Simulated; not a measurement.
**C3H7GeN: vertical energies of changing the electron count, by script**

What does it cost to change the electron count of C3H7GeN? Wanted for C3H7GeN: vertical energies of changing the electron count.

All numbers are computed with an electronic-structure code through its Python package. Level of theory: r2SCAN0/def2-SVPD.

## (1) The structure

Bond lengths: C1–C2 1.462 Å, C2–C3 1.199 Å, C3–Ge4 1.955 Å, Ge4–N5 1.896 Å, C1–H6 1.118 Å, C1–H7 1.065 Å, C1–H8 1.147 Å, Ge4–H9 1.574 Å, Ge4–H10 1.490 Å, N5–H11 1.050 Å, N5–H12 1.037 Å. Angles (14 of 17 angles, heavy atoms first): C1–C2–C3 178.4°, C2–C3–Ge4 175.9°, C3–Ge4–N5 106.3°, C2–C1–H6 107.9°, C2–C1–H7 112.1°, C2–C1–H8 105.0°, C3–Ge4–H9 105.4°, C3–Ge4–H10 110.3°, N5–Ge4–H9 110.0°, N5–Ge4–H10 112.6°, Ge4–N5–H11 106.6°, Ge4–N5–H12 104.3°, H6–C1–H7 114.5°, H6–C1–H8 106.5°.

Input file c3h7gen.xyz:

```xyz
12

C    -1.38970   -1.08800    2.09410
C    -0.59120   -0.35940    1.10920
C     0.08050    0.21040    0.29520
Ge    1.28770    1.10690   -0.95450
N     0.94590    0.35050   -2.65900
H    -2.19080   -1.64170    1.54520
H    -0.78650   -1.69700    2.72640
H    -1.91740   -0.27640    2.70860
H     0.85450    2.61970   -0.93950
H     2.70240    0.92990   -0.52190
H    -0.08620    0.44530   -2.82720
H     1.16770   -0.65530   -2.54270
```

## (2) The code

ip_c3h7gen.py reads:

```python
# -*- coding: utf-8 -*-
import dft as az


def total_energy(molecule, charge=0, unpaired=0):
    calc = molecule.calculation().basis(gaussian="def2-SVPD").functional("r2scan0")
    if charge:
        calc = calc.charge(charge)
    if unpaired:
        calc = calc.spin("collinear", total=unpaired)
    return calc.run(threads=1).report["free_energy_ev"]

geometry = az.Crystal.molecule_from_extxyz("c3h7gen.xyz")

parent = total_energy(geometry, 0, 0)
cation = total_energy(geometry, 1, 1)
print(f"E(N)   = {parent:.5f} eV")
print(f"E(N-1) = {cation:.5f} eV  (1 unpaired)")
print(f"vertical ionisation energy {cation - parent:.3f} eV")
anion = total_energy(geometry, -1, 1)
print(f"E(N+1) = {anion:.5f} eV  (1 unpaired)")
print(f"vertical electron affinity {parent - anion:.3f} eV" + ("" if anion < parent else " (unbound in this basis)"))
print(f"fundamental gap IP - EA = {cation + anion - 2 * parent:.3f} eV")
```

## (3) The calls as engine input

The engine receives this input (first run):

```yaml
crystal:
  periodic: [false, false, false]
  atoms:
    - { symbol: C, position_ang: [-1.3897, -1.088, 2.0941] }
    - { symbol: C, position_ang: [-0.5912, -0.3594, 1.1092] }
    - { symbol: C, position_ang: [0.0805, 0.2104, 0.2952] }
    - { symbol: Ge, position_ang: [1.2877, 1.1069, -0.9545] }
    - { symbol: "N", position_ang: [0.9459, 0.3505, -2.659] }
    - { symbol: H, position_ang: [-2.1908, -1.6417, 1.5452] }
    - { symbol: H, position_ang: [-0.7865, -1.697, 2.7264] }
    - { symbol: H, position_ang: [-1.9174, -0.2764, 2.7086] }
    - { symbol: H, position_ang: [0.8545, 2.6197, -0.9395] }
    - { symbol: H, position_ang: [2.7024, 0.9299, -0.5219] }
    - { symbol: H, position_ang: [-0.0862, 0.4453, -2.8272] }
    - { symbol: H, position_ang: [1.1677, -0.6553, -2.5427] }
basis:
  gaussian:
    orbitals: def2-SVPD
hamiltonian:
  xc: r2scan0
```

## (4) The run

On the command line:

```sh
> python ip_c3h7gen.py
```

The log of the run:

```text
E(N)   = -61217.28152 eV
E(N-1) = -61208.07208 eV  (1 unpaired)
vertical ionisation energy 9.209 eV
E(N+1) = -61215.93286 eV  (1 unpaired)
vertical electron affinity -1.349 eV (unbound in this basis)
fundamental gap IP - EA = 10.558 eV
```

Run time: 2.4 min. Hardware: 1 thread of Arm Neoverse V2, shared host; peak memory 1 GiB.

## (5) Inputs of later runs

The engine's inputs for the other runs:

Run 2, against run 1:

```diff
@@ -20,0 +21,4 @@
+magnetization:
+  spin_polarized: true
+  initial_magnetization: 1.0
+total_charge: 1.0
```

Run 3, against run 1:

```diff
@@ -20,0 +21,4 @@
+magnetization:
+  spin_polarized: true
+  initial_magnetization: 1.0
+total_charge: -1.0
```

Lines on the test bed's own set-up are left out of the output.

A comment line of the script is reworded here; the code is as run.

## (6) What each run gave

From the records of these 3 runs:

```csv
run,system,unpaired or total moment,energy (eV),<S²>,SCF cycles,CPU time (s)
1,C3H7GeN,not set,-61217.2815,0.00,19,11
2,"C3H7GeN, charge +1",1,-61208.0721,0.77,48,73
3,"C3H7GeN, charge -1",1,-61215.9329,0.75,57,59
```

Totals carry meaning only in balanced differences at one level of theory.

## (7) Results

| quantity | value |
| --- | --- |
| vertical ionisation energy | 9.209 eV |
| vertical electron affinity | -1.349 eV |
| runs compared | 3 |

The ionisation energy is a difference of two total energies at the neutral geometry. The added electron isn't bound in this basis, so the negative affinity reflects the basis as much as the molecule. At this unrelaxed geometry removing an electron costs 9.21 eV and an added one is unbound in this basis (by 1.35 eV). Notes:
- The geometry is a force-field or estimated start, not a minimum of this method, and the basis set is short of its limit. All parts are taken at fixed geometry, without zero-point energy. At an unrelaxed start these energies can be a whole eV from those at the minimum, and a small affinity can change sign.
- A negative electron affinity means that the anion is unbound here; its size hangs on the basis and tends to about zero as the basis grows, and so does its part in any gap built on it.
